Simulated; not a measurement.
# Tb³⁺ in [Kr] 4d10 4f8 5s2 5p4 6s2: an all-electron calculation

What are the levels of the terbium ion Tb3+, how large are its shells, and how does its energy divide?

Method: Dirac Kohn-Sham, OLYP, spin-unpolarised, spherical densities, point nucleus; open shells fill j = l - 1/2 first. Code: a radial shooting solver on a logarithmic mesh, Libxc functionals.

## (1) Starting point

- element: terbium (Z = 65)
- charge: +3
- electrons: 62
- configuration: [Kr] 4d10 4f8 5s2 5p4 6s2

In the logs a row gives level, spin channel, occupation and eigenvalue; Etot, Ekin, Encl (electron-nucleus), Eh (Hartree) and Exc are energies, all in hartree; err is the last residual, it the number of iterations.

## (2) The calculation

Input:

```text
Z 65
configuration [Kr] 4d10 4f8 5s2 5p4 6s2
relativity Dirac
functional optx,lyp
spin unpolarised
j_filling energy
nucleus point
c 137.035999084
```

Command:

```
python run_ks.py task.json out
```

All runs below come from this command, one after another.

Log:

```text
1s1/2   1   2.0000       -1905.29440129
2s1/2   1   2.0000        -317.22534693
2p1/2   1   2.0000        -301.54180604
2p3/2   1   4.0000        -274.11006530
3s1/2   1   2.0000         -71.65031946
3p1/2   1   2.0000         -64.83725073
3p3/2   1   4.0000         -59.17005695
3d3/2   1   4.0000         -47.45557509
3d5/2   1   6.0000         -46.21720764
4s1/2   1   2.0000         -15.48924846
4p1/2   1   2.0000         -12.81835870
4p3/2   1   4.0000         -11.55246085
4d3/2   1   4.0000          -7.15505669
4d5/2   1   6.0000          -6.92524175
4f5/2   1   6.0000          -1.69581240
4f7/2   1   2.0000          -1.66347511
5s1/2   1   2.0000          -3.18095470
5p1/2   1   2.0000          -2.40840384
5p3/2   1   2.0000          -2.21279059
6s1/2   1   2.0000          -0.97722740
Etot -11719.384574405232
Ekin 12819.779349310893
Encl -28755.891939720495
Eh 4476.817141684637
Exc -260.0891256802662
err 6.725322589977603e-09
it 15
```

It took 0.22 s on 1 thread of Arm Neoverse N1, shared host; peak memory 0.24 GiB.

Residual by iteration: 1.3e+01, 5.9e+00, 7.1e-01, 9.5e-01, 3.5e-02, 1.0e-02, 5.2e-03, 1.2e-03, 3.4e-04, 1.5e-04, 4.9e-06, 2.6e-07, 1.2e-07, 6.7e-09, 6.7e-09.

## (3) Radial structure

Sizes of the orbitals, from the radial functions (bohr):

```
level  occupation  energy (eV)      <r>  outermost maximum (interpolated)  90 % within  nodes
1s1/2           2       -51846  0.02151                            0.0136       0.0389      0
2s1/2           2      -8632.1  0.09095                            0.0777        0.142      1
2p1/2           2      -8205.4  0.07589                            0.0586        0.125      0
2p3/2           4      -7458.9  0.08284                            0.0645        0.134      0
3s1/2           2      -1949.7   0.2389                             0.220        0.351      2
3p1/2           2      -1764.3   0.2285                             0.207        0.343      1
3p3/2           4      -1610.1   0.2417                             0.220        0.362      1
3d3/2           4      -1291.3   0.2139                             0.174        0.334      0
3d5/2           6      -1257.6   0.2180                             0.178        0.339      0
4s1/2           2      -421.48   0.5408                             0.505        0.777      3
4p1/2           2      -348.81   0.5519                             0.508        0.803      2
4p3/2           4      -314.36   0.5819                             0.535        0.846      2
4d3/2           4      -194.70   0.6150                             0.541        0.924      1
4d5/2           6      -188.45   0.6255                             0.550        0.940      1
5s1/2           2      -86.558    1.271                              1.16         1.82      4
5p1/2           2      -65.536    1.395                              1.25         2.02      3
5p3/2           2      -60.213    1.473                              1.32         2.13      3
4f5/2           6      -46.145   0.7954                             0.547         1.34      0
4f7/2           2      -45.265   0.8046                             0.551         1.35      0
6s1/2           2      -26.592    2.908                              2.71         4.11      5
```

Radial density 4πr²ρ:

```
r (bohr)  4πr²ρ (e/bohr)
0.000771           2.917
 0.00121           6.063
 0.00189           12.20
 0.00293           23.11
 0.00459           40.99
 0.00719           64.48
  0.0112           84.76
  0.0176           87.82
  0.0273           78.80
  0.0428           92.78
  0.0670           115.2
   0.105           91.03
   0.164           99.27
   0.257           73.61
   0.399           45.65
   0.624           44.31
   0.977           16.15
    1.53           6.176
    2.39           1.589
    3.72          0.5122
    5.82         0.01939
```

Radial Coulomb (F) and exchange (G) integrals, eV:

```
integral        shells   value
      F0  6s1/2, 6s1/2   8.408
      F0  6s1/2, 4f7/2  10.886
      G3  6s1/2, 4f7/2   0.500
      F0  6s1/2, 4f5/2  10.895
      G3  6s1/2, 4f5/2   0.493
      F0  6s1/2, 5p3/2  10.176
      G1  6s1/2, 5p3/2   0.974
      F0  4f7/2, 4f7/2  31.292
      F2  4f7/2, 4f7/2  14.836
      F4  4f7/2, 4f7/2   9.297
```

X-ray form factor f at sin θ/λ (1/Å): 0.05: 61.17, 0.15: 56.11, 0.25: 50.00, 0.4: 41.40, 0.6: 32.27, 1: 21.38, 1.5: 15.47.

## (4) Summary of results

| quantity | value |
| --- | --- |
| total energy | -11719.3846 hartree |
| exchange-correlation share of it | 2.22 % |
| −T/E | 1.0939 |
| highest occupied level | 6s1/2, -26.592 eV |
| most extended occupied level | 6s1/2, <r> = 2.91 bohr |
| radius at density 0.001 e/bohr³ | 4.31 bohr |
| maxima of the radial density | 4 |

What this shows: 6 principal shells are occupied and 4 maxima appear in the radial density; where shells overlap, one shows as a shoulder or not at all. −T/E is 1.094: with relativity the kinetic term as defined here no longer equals −E. This is not the tabulated ground configuration, so its levels and sizes aren't those of the ground state, and no measured value stands beside it.
